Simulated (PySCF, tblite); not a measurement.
# C₄H₆GeOS: geometry, infrared bands and NMR shifts

Aim: predict the infrared bands and NMR shifts of C₄H₆GeOS (`C[C](=C=S)[GeH2][CH]=O`).

Programs: tblite 0.8.0 and PySCF 2.14.0, with density-fitted response routines of our own. Each step states its level of theory. These are calculated values for one molecule in the gas phase, unless marked as measured. Atoms are numbered from 0 throughout.

**1. The molecule as given**

13 atoms, charge 0, multiplicity 1; geometry from: force field or distance geometry start.

Bonds of the start (Å): C0–C1 1.50, C1–C2 1.29, C2–S3 1.63, C1–Ge4 1.90, Ge4–C5 1.93, C5–O6 1.22, C0–H7 1.10, C0–H8 1.11, C0–H9 1.12, Ge4–H10 1.55, Ge4–H11 1.54, C5–H12 1.11.

**2. Geometry optimisation with GFN2-xTB**

The job: settings as JSON, then the geometry in Å.

```
{"job": {"kind": "relax", "xc": "GFN2-xTB", "basis": "xTB"}, "charge": 0, "multiplicity": 1}
C     -1.236000    -1.173000     0.030700
C     -0.871100     0.257800    -0.237300
C     -1.756900     1.199200    -0.230400
S     -2.855900     2.398500    -0.257300
Ge     0.974900     0.616000    -0.539000
C      2.084700    -0.133400     0.851300
O      3.012100    -0.862100     0.534600
H     -1.311100    -1.274700     1.125500
H     -0.420300    -1.856100    -0.282900
H     -2.209900    -1.430600    -0.462100
H      1.442300     0.013100    -1.889800
H      1.283400     2.125000    -0.568600
H      1.859300     0.120700     1.907600
```

On the command line:

```console
OMP_NUM_THREADS=1 python probes_run.py task.json out
```

One launch serves the whole session: the jobs run in the order shown.

The log of the run:

```text
step      E/eV     max force
  0    -564.43853    2.976
  1    -564.59479    2.413
  2    -564.67943    0.524
  3    -564.69718    0.473
  4    -564.71471    0.665
  5    -564.72273    0.275
  6    -564.72933    0.216
  7    -564.73379    0.220
  8    -564.73662    0.197
  9    -564.74013    0.134
 10    -564.74235    0.123
 11    -564.74398    0.106
 12    -564.74532    0.104
 13    -564.74680    0.123
 14    -564.74813    0.107
 15    -564.74924    0.083
 16    -564.75023    0.078
 17    -564.75118    0.095
 18    -564.75204    0.088
 19    -564.75275    0.084
 20    -564.75337    0.063
 21    -564.75402    0.077
 22    -564.75480    0.097
 23    -564.75572    0.102
 24    -564.75659    0.080
 25    -564.75718    0.054
 26    -564.75751    0.053
 27    -564.75781    0.057
 28    -564.75818    0.077
 29    -564.75861    0.084
 30    -564.75897    0.058
 31    -564.75922    0.046
 32    -564.75941    0.038
 33    -564.75966    0.058
 34    -564.75999    0.074
 35    -564.76034    0.064
 36    -564.76059    0.034
 37    -564.76072    0.024
 38    -564.76080    0.025
 39    -564.76089    0.026
 40    -564.76102    0.032
 41    -564.76120    0.043
 42    -564.76140    0.045
 43    -564.76159    0.043
 44    -564.76177    0.034
 45    -564.76198    0.042
 46    -564.76222    0.047
 47    -564.76247    0.047
 48    -564.76270    0.043
 49    -564.76294    0.058
 50    -564.76324    0.070
 51    -564.76360    0.062
 52    -564.76395    0.057
 53    -564.76427    0.055
 54    -564.76463    0.067
 55    -564.76506    0.080
 56    -564.76553    0.116
 57    -564.76586    0.066
 58    -564.76626    0.046
 59    -564.76662    0.062
 60    -564.76698    0.071
 61    -564.76732    0.050
 62    -564.76751    0.040
 63    -564.76769    0.037
 64    -564.76795    0.054
 65    -564.76834    0.073
 66    -564.76878    0.077
 67    -564.76911    0.054
 68    -564.76934    0.097
 69    -564.76968    0.054
 70    -564.77035    0.055
 71    -564.77130    0.051
 72    -564.77187    0.123
 73    -564.77224    0.056
 74    -564.77248    0.040
 75    -564.77279    0.063
 76    -564.77302    0.066
 77    -564.77328    0.027
 78    -564.77335    0.021
 79    -564.77340    0.021
 80    -564.77347    0.022
 81    -564.77358    0.021
 82    -564.77369    0.028
 83    -564.77378    0.023
 84    -564.77384    0.030
 85    -564.77388    0.015
 86    -564.77392    0.013
 87    -564.77396    0.016
 88    -564.77400    0.018
 89    -564.77407    0.025
 90    -564.77419    0.038
 91    -564.77440    0.053
 92    -564.77474    0.059
 93    -564.77519    0.050
 94    -564.77560    0.043
 95    -564.77519    0.156
 96    -564.77586    0.048
 97    -564.77594    0.012
 98    -564.77601    0.019
 99    -564.77607    0.036
100    -564.77612    0.021
101    -564.77615    0.017
102    -564.77620    0.013
103    -564.77623    0.013
104    -564.77628    0.018
105    -564.77632    0.020
106    -564.77637    0.025
107    -564.77641    0.026
108    -564.77646    0.036
109    -564.77653    0.037
110    -564.77659    0.015
111    -564.77668    0.017
112    -564.77674    0.016
113    -564.77677    0.014
114    -564.77680    0.015
115    -564.77683    0.016
116    -564.77687    0.017
117    -564.77691    0.018
118    -564.77693    0.015
119    -564.77695    0.011
120    -564.77697    0.012
121    -564.77700    0.012
122    -564.77707    0.017
123    -564.77716    0.019
124    -564.77734    0.038
125    -564.77758    0.074
126    -564.77786    0.041
127    -564.77801    0.101
128    -564.77795    0.115
129    -564.77815    0.016
130    -564.77817    0.020
131    -564.77818    0.021
132    -564.77819    0.013
133    -564.77819    0.008
```

Along the way: (not every step is listed)

| step | energy from step 0 (eV) | largest force (eV/Å) |
| --- | --- | --- |
| 0 | 0.0000 | 2.9757 |
| 1 | -0.1563 | 2.4133 |
| 2 | -0.2409 | 0.5237 |
| 3 | -0.2586 | 0.4727 |
| 4 | -0.2762 | 0.6647 |
| 5 | -0.2842 | 0.2748 |
| 6 | -0.2908 | 0.2159 |
| 7 | -0.2953 | 0.2202 |
| 8 | -0.2981 | 0.1969 |
| 20 | -0.3148 | 0.0631 |
| 32 | -0.3209 | 0.0378 |
| 44 | -0.3232 | 0.0337 |
| 56 | -0.3270 | 0.1158 |
| 68 | -0.3308 | 0.0974 |
| 80 | -0.3349 | 0.0222 |
| 92 | -0.3362 | 0.0589 |
| 104 | -0.3378 | 0.0180 |
| 116 | -0.3383 | 0.0168 |
| 128 | -0.3394 | 0.1150 |
| 129 | -0.3396 | 0.0158 |
| 130 | -0.3396 | 0.0203 |
| 131 | -0.3397 | 0.0207 |
| 132 | -0.3397 | 0.0127 |
| 133 | -0.3397 | 0.0081 |

Close pairs (by a distance rule), those that changed most:

| bond | before (Å) | after (Å) | change (Å) |
| --- | --- | --- | --- |
| Ge4–C5 | 1.930 | 2.014 | +0.083 |
| C1–Ge4 | 1.904 | 1.977 | +0.073 |
| C2–S3 | 1.627 | 1.562 | -0.065 |
| Ge4–H10 | 1.551 | 1.508 | -0.043 |
| C0–H9 | 1.121 | 1.087 | -0.034 |
| Ge4–H11 | 1.540 | 1.506 | -0.034 |
| C5–O6 | 1.221 | 1.196 | -0.025 |
| C0–H8 | 1.109 | 1.091 | -0.019 |

The final coordinates are the input of the step that follows.

**3. Infrared spectrum with GFN2-xTB**

The job: settings as JSON, then the geometry in Å.

```
{"job": {"kind": "ir", "xc": "GFN2-xTB", "basis": "xTB"}, "charge": 0, "multiplicity": 1}
C     -1.236326    -1.253706    -0.118189
C     -0.897691     0.205448    -0.254574
C     -1.708151     1.206329    -0.136055
S     -2.601336     2.483833    -0.036049
Ge     1.007933     0.618440    -0.583711
C      2.062002     0.015041     1.022367
O      2.717430    -0.985340     1.032108
H     -0.741254    -1.674421     0.758241
H     -0.885404    -1.797304    -0.996069
H     -2.309572    -1.394560    -0.018076
H      1.448807    -0.165231    -1.794135
H      1.161861     2.097252    -0.825235
H      1.977316     0.644704     1.931651
```

The log of the run:

```text
mode    cm-1     km/mol
  1      22.4      3.11
  2      34.2      7.48
  3      73.1      0.21
  4      81.9      0.50
  5     103.5      2.86
  6     196.1      1.75
  7     220.8     10.55
  8     236.3      3.10
  9     316.6      7.16
 10     363.8     20.40
 11     399.4     27.87
 12     497.9     26.29
 13     538.1     13.90
 14     598.3    147.03
 15     644.1    144.61
 16     758.8    187.72
 17     790.0    105.26
 18     840.1     24.88
 19    1020.9      0.50
 20    1058.5     11.38
 21    1132.9     39.89
 22    1321.4     69.00
 23    1391.3      3.01
 24    1464.7      7.99
 25    1469.2      2.60
 26    1747.9    411.43
 27    1882.4    637.46
 28    1911.4    238.15
 29    1994.4    447.24
 30    2696.3    114.95
 31    2976.1     17.39
 32    2990.8     11.09
 33    3039.6     16.47
```

Which atoms move in the most intense modes:

| cm⁻¹ | km/mol | atoms |
| --- | --- | --- |
| 598 | 147.0 | H11 61 %, H10 17 % |
| 644 | 144.6 | H10 60 %, C5 25 % |
| 759 | 187.7 | H11 30 %, H10 28 %, H12 23 %, C5 15 % |
| 1748 | 411.4 | C5 55 %, O6 43 % |
| 1882 | 637.5 | C2 61 %, C1 33 % |
| 1911 | 238.2 | H10 56 %, H11 39 % |
| 1994 | 447.2 | H11 58 %, H10 40 % |
| 2696 | 115.0 | H12 94 % |

**4. NMR shieldings: PBE0/pcSseg-1**

The job, as its differences from that of step 3:

```diff
@@ -1,2 +1,2 @@
-{"job": {"kind": "ir", "xc": "GFN2-xTB", "basis": "xTB"}, "charge": 0, "multiplicity": 1}
+{"job": {"kind": "nmr", "xc": "PBE0", "basis": "pcSseg-1"}, "charge": 0, "multiplicity": 1}
 C     -1.236326    -1.253706    -0.118189
```

Level: GIAO PBE0/pcSseg-1 NMR shielding, non-relativistic, gas phase.

The log of the run:

```text
coarse grid: 54464 points
cycle   1  E = -2705.2943306562  dE =  2.685e-01  |g| = 1.124e+00  |ddm| = 3.704e+00
cycle   2  E = -2704.7813063445  dE =  5.130e-01  |g| = 1.933e+00  |ddm| = 2.084e+00
cycle   3  E = -2705.4226867728  dE = -6.414e-01  |g| = 4.027e-01  |ddm| = 1.768e+00
cycle   4  E = -2705.4502767962  dE = -2.759e-02  |g| = 9.715e-02  |ddm| = 3.029e-01
cycle   5  E = -2705.4511875518  dE = -9.108e-04  |g| = 3.866e-02  |ddm| = 1.005e-01
cycle   6  E = -2705.4515598300  dE = -3.723e-04  |g| = 1.585e-02  |ddm| = 5.576e-02
cycle   7  E = -2705.4516257363  dE = -6.591e-05  |g| = 3.495e-03  |ddm| = 2.053e-02
cycle   8  E = -2705.4516282057  dE = -2.469e-06  |g| = 1.504e-03  |ddm| = 4.239e-03
final grid: 113056 points
cycle   9  E = -2705.4516794558  dE =  1.393e-06  |g| = 2.880e-03  |ddm| = 4.237e-03
cycle  10  E = -2705.4516735485  dE =  5.907e-06  |g| = 5.741e-03  |ddm| = 7.488e-03
cycle  11  E = -2705.4516814190  dE = -7.871e-06  |g| = 3.609e-04  |ddm| = 5.047e-03
cycle  12  E = -2705.4516814535  dE = -3.448e-08  |g| = 5.254e-05  |ddm| = 4.050e-04
cycle  13  E = -2705.4516814542  dE = -6.949e-10  |g| = 1.281e-05  |ddm| = 6.427e-05
converged SCF energy = -2705.4516814542

GIAO shielding tensors (ppm)
atom      isotropic    diamagn.    paramagn.     s11        s22        s33       span
  0 C      173.698     243.583     -69.885    166.408    169.921    184.766     18.358
  1 C      128.435     266.228    -137.793     38.637    145.475    201.192    162.555
  2 C      -56.776     262.451    -319.227   -195.757    -61.971     87.401    283.158
  3 S      276.028    1058.286    -782.258     77.475    151.902    598.708    521.233
  4 Ge    1473.599    2755.220   -1281.621   1411.259   1472.984   1536.553    125.294
  5 C      -48.762     252.224    -300.986   -152.709    -80.496     86.920    239.630
  6 O     -584.596     398.688    -983.284  -1593.624   -534.547    374.384   1968.008
  7 H       29.981      29.660       0.321     24.599     28.248     37.095     12.496
  8 H       30.132      28.910       1.222     24.831     28.076     37.489     12.658
  9 H       29.477      28.362       1.115     24.731     27.703     35.995     11.264
 10 H       27.403      28.899      -1.497     21.340     22.640     38.229     16.889
 11 H       26.823      28.808      -1.985     20.818     22.340     37.310     16.491
 12 H       19.346      28.041      -8.695     12.841     19.457     25.740     12.899
```

Run time: 52 s. Hardware: 1 thread of Arm Neoverse N1, shared host; peak memory 0.8 GiB.

Shifts follow as δ = σ(reference) − σ, with reference shieldings (ppm) from runs at the same level and on the same kind of geometry: ¹H TMS 31.72, ¹³C TMS 186.9, ¹⁷O H2O 336.1, ³³S CS2 504, ⁷³Ge GeMe4 1331. The references are single molecules in the gas phase, so shifts against H2O, NH3, PH3, H3PO4 or CFCl3 are not on the usual liquid scales and can be off by tens of ppm. Atoms listed in one row are averaged.

| atoms | environment | σ (ppm) | δ (ppm) |
| --- | --- | --- | --- |
| C2 | cumulene carbon | -56.8 | 243.7 |
| C5 | carbonyl carbon | -48.8 | 235.7 |
| C1 | fully substituted alkene carbon | 128.4 | 58.5 |
| C0 | allylic methyl carbon | 173.7 | 13.2 |
| H12 | hydrogen on a carbonyl carbon | 19.35 | 12.37 |
| H10, H11 | hydrogen on a germanium bonded to 2 C | 27.11 | 4.60 |
| H7, H8, H9 | hydrogen on an allylic methyl carbon | 29.86 | 1.85 |
| S3 | thione sulfur | 276 | 228 |
| Ge4 | germanium bonded to 2 C, 2 H | 1474 | -143 |
| O6 | carbonyl oxygen | -584.6 | 920.7 |

The run also stored atomic charges by several schemes (e):

| atoms | Mulliken | IAO | Hirshfeld | ESP fit |
| --- | --- | --- | --- | --- |
| C0 | -0.15 | -0.40 | -0.11 | -0.52 |
| C1 | -0.71 | -0.32 | -0.12 | 0.14 |
| C2 | 0.08 | -0.07 | 0.01 | -0.21 |
| S3 | -0.01 | 0.06 | -0.06 | -0.01 |
| Ge4 | 0.56 | 0.61 | 0.34 | 0.09 |
| C5 | 0.00 | 0.05 | 0.06 | 0.44 |
| O6 | -0.32 | -0.34 | -0.20 | -0.41 |

Mayer bond orders: C0–C1 1.05, C1–C2 1.73, C2–S3 1.91, C1–Ge4 0.80, Ge4–C5 0.81, C5–O6 1.96.

**5. Results**

| quantity | value |
| --- | --- |
| strongest single infrared mode (GFN2-xTB) | 1882 cm⁻¹, 637 km/mol |
| zero-point energy (GFN2-xTB) | 49.8 kcal/mol |
| ¹³C shifts against TMS (PBE0/pcSseg-1) | 243.7, 235.7, 58.5, 13.2 ppm |
| ¹H shifts against TMS (PBE0/pcSseg-1, means over atoms taken as alike) | 12.37, 4.60, 1.85 ppm |
| ³³S shifts against CS2 (PBE0/pcSseg-1) | 228 ppm |
| ⁷³Ge shifts against GeMe4 (PBE0/pcSseg-1) | -143 ppm |
| ¹⁷O shifts against H2O (PBE0/pcSseg-1) | 920.7 ppm |

In words: Over 133 steps the energy fell by 0.340 eV; of the close pairs, Ge4–C5 changed most, 1.930 to 2.014 Å. No mode is imaginary among the 33: a minimum at this level. The strongest single mode, at 1882 cm⁻¹, moves mainly C2 and C1. GFN2-xTB is a fitted tight-binding method: band positions and strengths are rough. Its intensities can rank the bands wrongly. At PBE0/pcSseg-1: The widest tensor belongs to O6: span 1968 ppm, with a paramagnetic part of -983 ppm. Spin-orbit coupling is left out, which matters for shieldings and couplings at and beside the heavy atoms.
